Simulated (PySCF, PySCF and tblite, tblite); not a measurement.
# C₆H₁₁F: a scan of pseudorotation, part 4 of 4

PySCF and tblite. Atoms count from 0. The steps go on from the part before.

## (17) Couplings, coordinate held at 216: B3LYP/pcJ-1+6-31G*

What the job is given:

```
{"job": {"kind": "j", "xc": "B3LYP", "basis": {"default": "6-31G*", "H": "pcJ-1", "F": "pcJ-1"}, "nuclei": ["H", "F"], "every": 4, "pop": false}, "charge": 0, "multiplicity": 1}
C      1.583739     0.020930     1.144741
C      0.946906    -0.107798    -0.237060
C      0.142781     1.158030    -0.610481
C     -1.344307     0.778402    -0.558664
C     -1.386455    -0.585614     0.128149
F     -2.476004    -1.322562    -0.288287
C     -0.075292    -1.248600    -0.279283
H      0.825910     0.196753     1.904500
H      2.287077     0.850948     1.160434
H      2.124159    -0.887875     1.400623
H      1.744390    -0.286813    -0.963190
H      0.360212     1.959548     0.095134
H      0.412298     1.513373    -1.604166
H     -1.946589     1.519547    -0.036349
H     -1.751478     0.659403    -1.563628
H     -1.485318    -0.500361     1.216237
H      0.193845    -2.078853     0.371367
H     -0.189306    -1.627092    -1.296377
```

Standard output:

```text
coarse grid: 14424 points
cycle   1  E = -335.0798049930  dE =  6.845e-01  |g| = 6.159e-01  |ddm| = 3.358e+00
cycle   2  E = -335.0406512866  dE =  3.915e-02  |g| = 8.032e-01  |ddm| = 1.075e+00
cycle   3  E = -335.1598875040  dE = -1.192e-01  |g| = 6.262e-02  |ddm| = 5.871e-01
cycle   4  E = -335.1603454420  dE = -4.579e-04  |g| = 3.678e-02  |ddm| = 6.388e-02
cycle   5  E = -335.1606119985  dE = -2.666e-04  |g| = 5.855e-03  |ddm| = 3.337e-02
cycle   6  E = -335.1606184677  dE = -6.469e-06  |g| = 2.095e-03  |ddm| = 7.349e-03
final grid: 137944 points
cycle   7  E = -335.1249495754  dE = -8.047e-05  |g| = 1.013e-02  |ddm| = 2.991e-02
cycle   8  E = -335.1249246748  dE =  2.490e-05  |g| = 1.508e-02  |ddm| = 2.089e-02
cycle   9  E = -335.1249729175  dE = -4.824e-05  |g| = 1.122e-03  |ddm| = 1.268e-02
cycle  10  E = -335.1249731117  dE = -1.942e-07  |g| = 3.525e-04  |ddm| = 9.650e-04
cycle  11  E = -335.1249731333  dE = -2.156e-08  |g| = 5.435e-05  |ddm| = 2.950e-04
cycle  12  E = -335.1249731339  dE = -6.054e-10  |g| = 1.996e-05  |ddm| = 6.766e-05
converged SCF energy = -335.1249731339

Indirect spin-spin couplings (Hz)
  i      j    bonds     total        FC       PSO       DSO        SD
  5 F    7 H    5     -0.205     0.023     0.216    -0.568     0.124
  5 F    8 H    5      1.011     1.335     0.813    -1.162     0.024
  5 F    9 H    5      0.632     0.776     0.712    -0.844    -0.012
  5 F   10 H    4      0.557     1.058     0.789    -1.265    -0.025
  5 F   11 H    4     -0.174     0.339     0.776    -1.376     0.088
  5 F   12 H    4     -0.503    -0.171     0.934    -1.131    -0.136
  5 F   13 H    3     -0.651    -1.158     1.413    -0.738    -0.167
  5 F   14 H    3     24.930    24.539     0.658     0.469    -0.735
  5 F   15 H    2     62.408    57.808     8.927    -0.789    -3.539
  5 F   16 H    3     -1.287    -1.992     1.402    -0.543    -0.153
  5 F   17 H    3     20.553    19.943     0.882     0.350    -0.622
  7 H    8 H    2    -13.401   -12.955     1.980    -2.426         -
  7 H    9 H    2    -13.228   -12.778     1.965    -2.415         -
  7 H   10 H    3     14.687    15.587     1.821    -2.721         -
  7 H   12 H    4     -0.641    -0.135     1.110    -1.616         -
  7 H   14 H    5     -0.374     0.006     0.859    -1.240         -
  7 H   15 H    5      0.833     0.112    -1.832     2.553         -
  7 H   17 H    4     -0.944    -0.406     1.154    -1.691         -
  8 H    9 H    2    -13.843   -13.355     2.069    -2.557         -
  8 H   10 H    3      4.363     4.414     0.222    -0.272         -
  8 H   12 H    4     -0.488    -0.296     0.387    -0.578         -
  8 H   13 H    5     -0.237    -0.015     0.509    -0.730         -
  8 H   14 H    5     -0.318     0.054     0.920    -1.292         -
  8 H   15 H    5     -0.189     0.035     0.479    -0.703         -
  8 H   17 H    4      1.186     1.673     1.193    -1.680         -
  9 H   10 H    3      3.737     3.785     0.210    -0.258         -
  9 H   11 H    4      0.528     0.994     1.061    -1.527         -
  9 H   12 H    4      0.635     1.112     1.159    -1.635         -
  9 H   13 H    5     -0.195     0.180     0.868    -1.243         -
  9 H   14 H    5     -0.424    -0.021     1.003    -1.407         -
  9 H   16 H    4      0.313    -0.155    -1.114     1.582         -
  9 H   17 H    4     -0.537    -0.208     0.705    -1.035         -
 10 H   11 H    3      1.670     2.188     1.105    -1.623         -
 10 H   12 H    3     10.697    10.422    -0.406     0.681         -
 10 H   13 H    4     -1.177    -0.600     1.334    -1.911         -
 10 H   14 H    4     -0.246     0.040     0.572    -0.857         -
 10 H   15 H    4     -1.276    -0.702     1.253    -1.827         -
 10 H   16 H    3      0.235     0.559     0.708    -1.033         -
 10 H   17 H    3      9.858     9.668    -0.342     0.533         -
 11 H   12 H    2    -14.540   -14.249     1.739    -2.030         -
 11 H   13 H    3     11.264    11.056    -0.347     0.555         -
 11 H   14 H    3      8.712     9.445     1.439    -2.172         -
 11 H   15 H    4     -0.184    -0.123     0.019    -0.080         -
 11 H   16 H    4      0.402     0.910     1.139    -1.647         -
 11 H   17 H    4     -1.127    -0.536     1.308    -1.899         -
 12 H   13 H    3      1.781     2.313     1.067    -1.599         -
 12 H   14 H    3     14.596    14.368    -0.425     0.653         -
 12 H   15 H    4     -1.281    -0.685     1.290    -1.886         -
 12 H   16 H    4     -1.199    -0.624     1.301    -1.876         -
 12 H   17 H    4     -0.166    -0.111     0.016    -0.071         -
 13 H   14 H    2    -13.992   -13.690     1.669    -1.972         -
 13 H   15 H    3      8.564     8.438    -0.298     0.425         -
 13 H   16 H    4      0.620     1.171     1.289    -1.841         -
 13 H   17 H    4     -0.838    -0.252     1.281    -1.867         -
 14 H   15 H    3      8.969     9.842     1.647    -2.520         -
 14 H   16 H    4     -1.017    -0.450     1.254    -1.821         -
 14 H   17 H    4      0.480     0.230    -0.660     0.910         -
 15 H   16 H    3      7.028     6.931    -0.232     0.328         -
 15 H   17 H    3      9.958    10.869     1.685    -2.596         -
 16 H   17 H    2    -13.013   -12.738     1.594    -1.869         -
```

Run time: 43 s. Hardware: 1 thread of Arm Neoverse V2, shared host; peak memory 1.1 GiB.

This run: HOMO -8.35 eV, LUMO 1.05 eV; dipole 2.00 D.

## (18) Couplings, coordinate held at 288: B3LYP/pcJ-1+6-31G*

What the job is given:

```
{"job": {"kind": "j", "xc": "B3LYP", "basis": {"default": "6-31G*", "H": "pcJ-1", "F": "pcJ-1"}, "nuclei": ["H", "F"], "every": 4, "pop": false}, "charge": 0, "multiplicity": 1}
C      1.467821     0.172339     1.177953
C      0.973363    -0.118331    -0.236082
C      0.150870     1.041262    -0.807237
C     -1.241842     0.848201    -0.204920
C     -1.406637    -0.668277    -0.042891
F     -2.290355    -1.155692    -0.991636
C     -0.019380    -1.286929    -0.260153
H      0.636718     0.385875     1.844960
H      2.139155     1.028195     1.176691
H      2.011185    -0.684255     1.570525
H      1.839341    -0.334198    -0.867745
H      0.574817     2.012990    -0.559106
H      0.100946     0.953447    -1.893244
H     -1.311692     1.336888     0.766357
H     -2.029809     1.244844    -0.843098
H     -1.852123    -0.938802     0.920280
H      0.213919    -2.042687     0.487962
H     -0.016843    -1.763774    -1.241005
```

Standard output:

```text
coarse grid: 14424 points
cycle   1  E = -335.0773425982  dE =  6.880e-01  |g| = 6.290e-01  |ddm| = 3.350e+00
cycle   2  E = -335.0292364642  dE =  4.811e-02  |g| = 8.429e-01  |ddm| = 1.095e+00
cycle   3  E = -335.1605837768  dE = -1.313e-01  |g| = 6.580e-02  |ddm| = 6.127e-01
cycle   4  E = -335.1611238265  dE = -5.400e-04  |g| = 3.751e-02  |ddm| = 6.562e-02
cycle   5  E = -335.1614008544  dE = -2.770e-04  |g| = 6.273e-03  |ddm| = 3.271e-02
cycle   6  E = -335.1614083905  dE = -7.536e-06  |g| = 2.114e-03  |ddm| = 7.746e-03
final grid: 137944 points
cycle   7  E = -335.1256111862  dE = -8.159e-05  |g| = 9.625e-03  |ddm| = 3.100e-02
cycle   8  E = -335.1255894685  dE =  2.172e-05  |g| = 1.401e-02  |ddm| = 1.979e-02
cycle   9  E = -335.1256330185  dE = -4.355e-05  |g| = 1.062e-03  |ddm| = 1.188e-02
cycle  10  E = -335.1256331797  dE = -1.612e-07  |g| = 3.712e-04  |ddm| = 9.022e-04
cycle  11  E = -335.1256332020  dE = -2.230e-08  |g| = 5.562e-05  |ddm| = 2.932e-04
cycle  12  E = -335.1256332027  dE = -6.374e-10  |g| = 1.871e-05  |ddm| = 6.903e-05
converged SCF energy = -335.1256332027

Indirect spin-spin couplings (Hz)
  i      j    bonds     total        FC       PSO       DSO        SD
  5 F    7 H    5     -0.533    -0.104     0.215    -0.787     0.144
  5 F    8 H    5      0.729     1.009     0.901    -1.178    -0.004
  5 F    9 H    5      0.185     0.347     0.776    -0.985     0.047
  5 F   10 H    4     -0.298    -0.139     1.050    -1.084    -0.125
  5 F   12 H    4     -0.323    -0.376     0.230     0.049    -0.226
  5 F   13 H    3     27.618    28.687     0.791    -1.561    -0.299
  5 F   14 H    3     30.894    30.443     0.545     0.618    -0.712
  5 F   15 H    2     63.157    59.572     8.211    -0.773    -3.853
  5 F   16 H    3      7.752     7.605     1.508    -1.075    -0.286
  5 F   17 H    3     39.950    39.955     0.106     0.798    -0.910
  7 H    8 H    2    -13.327   -12.887     1.950    -2.389         -
  7 H    9 H    2    -13.536   -13.109     1.948    -2.375         -
  7 H   10 H    3     14.674    15.574     1.808    -2.708         -
  7 H   11 H    4     -0.225    -0.253    -0.141     0.169         -
  7 H   12 H    4     -0.990    -0.440     1.183    -1.732         -
  7 H   13 H    5      0.801     0.081    -1.821     2.542         -
  7 H   14 H    5     -0.325    -0.019     0.680    -0.986         -
  7 H   15 H    5      0.575     0.199    -0.997     1.373         -
  7 H   17 H    4     -0.781    -0.246     1.146    -1.681         -
  8 H    9 H    2    -13.960   -13.482     2.063    -2.542         -
  8 H   10 H    3      3.803     3.863     0.220    -0.280         -
  8 H   11 H    4      0.236    -0.196    -1.021     1.454         -
  8 H   12 H    4     -0.489    -0.114     0.823    -1.198         -
  8 H   14 H    5     -0.255     0.111     0.861    -1.228         -
  8 H   16 H    4      0.186     0.650     1.040    -1.504         -
  8 H   17 H    4      1.588     2.072     1.192    -1.676         -
  9 H   10 H    3      4.023     4.074     0.207    -0.258         -
  9 H   12 H    4      1.389     1.886     1.230    -1.727         -
  9 H   13 H    5     -0.206     0.063     0.593    -0.861         -
  9 H   14 H    5     -0.666    -0.200     1.102    -1.568         -
  9 H   16 H    4      0.210    -0.248    -1.100     1.558         -
  9 H   17 H    4     -0.580    -0.250     0.696    -1.025         -
 10 H   11 H    3      0.345     0.618     0.634    -0.907         -
 10 H   12 H    3      7.172     7.018    -0.212     0.365         -
 10 H   13 H    4     -1.224    -0.634     1.268    -1.858         -
 10 H   15 H    4     -1.133    -0.553     1.294    -1.874         -
 10 H   16 H    3      0.197     0.520     0.712    -1.035         -
 10 H   17 H    3      8.467     8.261    -0.353     0.559         -
 11 H   12 H    2    -12.940   -12.621     1.748    -2.066         -
 11 H   13 H    3      8.878     8.749    -0.187     0.316         -
 11 H   14 H    3      0.311     0.669     0.714    -1.073         -
 11 H   16 H    4      1.131     1.694     1.315    -1.877         -
 11 H   17 H    4     -1.024    -0.476     1.204    -1.752         -
 12 H   13 H    3     12.805    13.652     1.670    -2.517         -
 12 H   14 H    3      9.980     9.842    -0.258     0.396         -
 12 H   15 H    4     -1.155    -0.521     1.333    -1.966         -
 12 H   16 H    4     -0.804    -0.235     1.248    -1.817         -
 12 H   17 H    4      0.162    -0.078    -0.658     0.898         -
 13 H   14 H    2    -15.689   -15.392     1.674    -1.972         -
 13 H   15 H    3      9.293     9.053    -0.536     0.776         -
 13 H   16 H    4     -0.230     0.126     0.692    -1.048         -
 13 H   17 H    4     -1.011    -0.385     1.378    -2.004         -
 14 H   15 H    3      0.396     0.896     0.992    -1.492         -
 14 H   16 H    4     -1.305    -0.690     1.405    -2.019         -
 14 H   17 H    4      0.637     0.979     0.754    -1.096         -
 15 H   16 H    3      8.857     8.658    -0.470     0.669         -
 15 H   17 H    3      4.260     4.993     1.430    -2.164         -
 16 H   17 H    2    -14.978   -14.699     1.582    -1.861         -
```

Run time: 43 s. Hardware: 1 thread of Arm Neoverse V2, shared host; peak memory 1.1 GiB.

In short: HOMO -8.44 eV, LUMO 1.07 eV; dipole 1.92 D.

## (19) The scan in numbers

What the job is given:

```
{"job": {"smiles": "CC1CCC(F)C1", "charge": 0, "mult": 1, "motion": "pseudorotation", "what": "5-membered ring", "atoms": [1, 2, 3, 4, 6], "ring": [1, 2, 3, 4, 6], "study": "scan", "drives": [{"terms": [["phase", [1, 2, 3, 4, 6], 1]], "values": [0, 18, 36, 54, 72, 90, 108, 126, 144, 162, 180, 198, 216, 234, 252, 270, 288, 306, 324, 342], "periodic": true}], "seed": 845, "jobs": [{"kind": "nmr", "xc": "PBE", "basis": "pcSseg-1", "solvent": "benzene", "every": 2, "bad": "SCF threshold far too loose", "scf": {"conv": 0.001, "max_cycle": 60}}, {"kind": "j", "xc": "B3LYP", "basis": {"default": "6-31G*", "H": "pcJ-1", "F": "pcJ-1"}, "nuclei": ["H", "F"], "every": 4}], "xc": "PBE", "basis": "pcSseg-1", "kind": "scan"}, "charge": 0, "multiplicity": 1}
C      2.045895    -0.081310     0.712949
C      0.789521    -0.115117    -0.142861
C      0.015040     1.205296    -0.150844
C     -1.371247     0.824278    -0.675748
C     -1.575649    -0.646063    -0.278443
F     -1.840596    -1.400480    -1.409826
C     -0.263502    -1.107578     0.359286
H      1.799765     0.168274     1.743244
H      2.741808     0.664506     0.335852
H      2.540821    -1.049620     0.702488
H      1.058989    -0.375137    -1.171160
H     -0.060505     1.586269     0.869459
H      0.492447     1.966369    -0.765596
H     -2.155582     1.466478    -0.279075
H     -1.398559     0.885691    -1.764130
H     -2.441439    -0.802699     0.373546
H     -0.343414    -1.045454     1.445293
H     -0.042552    -2.137386     0.083911
```

Standard output:

```text
coordinate    xTB      DFT (kcal/mol)
   359.90    0.974    0.843
    18.00    1.081        -
    36.10    0.937    0.563
    54.10    0.587        -
    72.10    0.200    0.000
    90.00    0.000        -
   107.90    0.021    0.615
   125.90    0.248        -
   143.90    0.536    1.447
   161.90    0.785        -
   179.90    0.973    1.985
   197.90    1.139        -
   216.00    1.259    2.321
   234.10    1.201        -
   252.10    0.912    2.154
   270.10    0.585        -
   288.00    0.440    1.512
   306.00    0.457        -
   323.90    0.538    0.816
   341.90    0.725        -
```

Shieldings (ppm) of atoms that vary much, hydrogens weighed ten times:

```
coordinate (°)  DFT energy (kcal/mol)     F5    H16    H13     C2     C1
         359.9                   0.84  361.5  30.33  29.87  146.9  147.2
          36.1                   0.56  358.3  30.41  29.66  147.9  145.1
          72.1                   0.00  344.6  30.46  29.34  145.1  143.6
         107.9                   0.61  344.9  30.14  29.20  142.6  143.2
         143.9                   1.45  360.3  29.83  29.44  144.8  144.6
         179.9                   1.99  374.9  29.83  29.47  147.6  148.5
         216.0                   2.32  377.7  29.78  29.30  149.6  147.4
         252.1                   2.15  367.0  29.65  29.11  148.0  143.2
         288.0                   1.51  350.2  29.50  29.26  147.1  141.8
         323.9                   0.82  349.9  29.90  29.75  146.5  145.4
```

Couplings (Hz) that vary most:

```
coordinate (°)  F5–H16  F5–H13  F5–H14  F5–H17  H11–H14  H12–H13
         359.9    38.7    37.3    15.6    22.4      0.3     13.1
          72.1    36.3    27.9    37.9    18.6      8.3      1.6
         143.9     8.1    -1.0    24.0    32.5     14.3      0.5
         216.0    -1.3    -0.7    24.9    20.6      8.7      1.8
         288.0     7.8    27.6    30.9    40.0      0.3     12.8
```

## (20) What came out

This closing draws on all 4 parts.

| quantity | value |
| --- | --- |
| xTB energy range | 1.26 kcal/mol |

In words: A DFT level was unsound on purpose, so the values from it are not to be used.
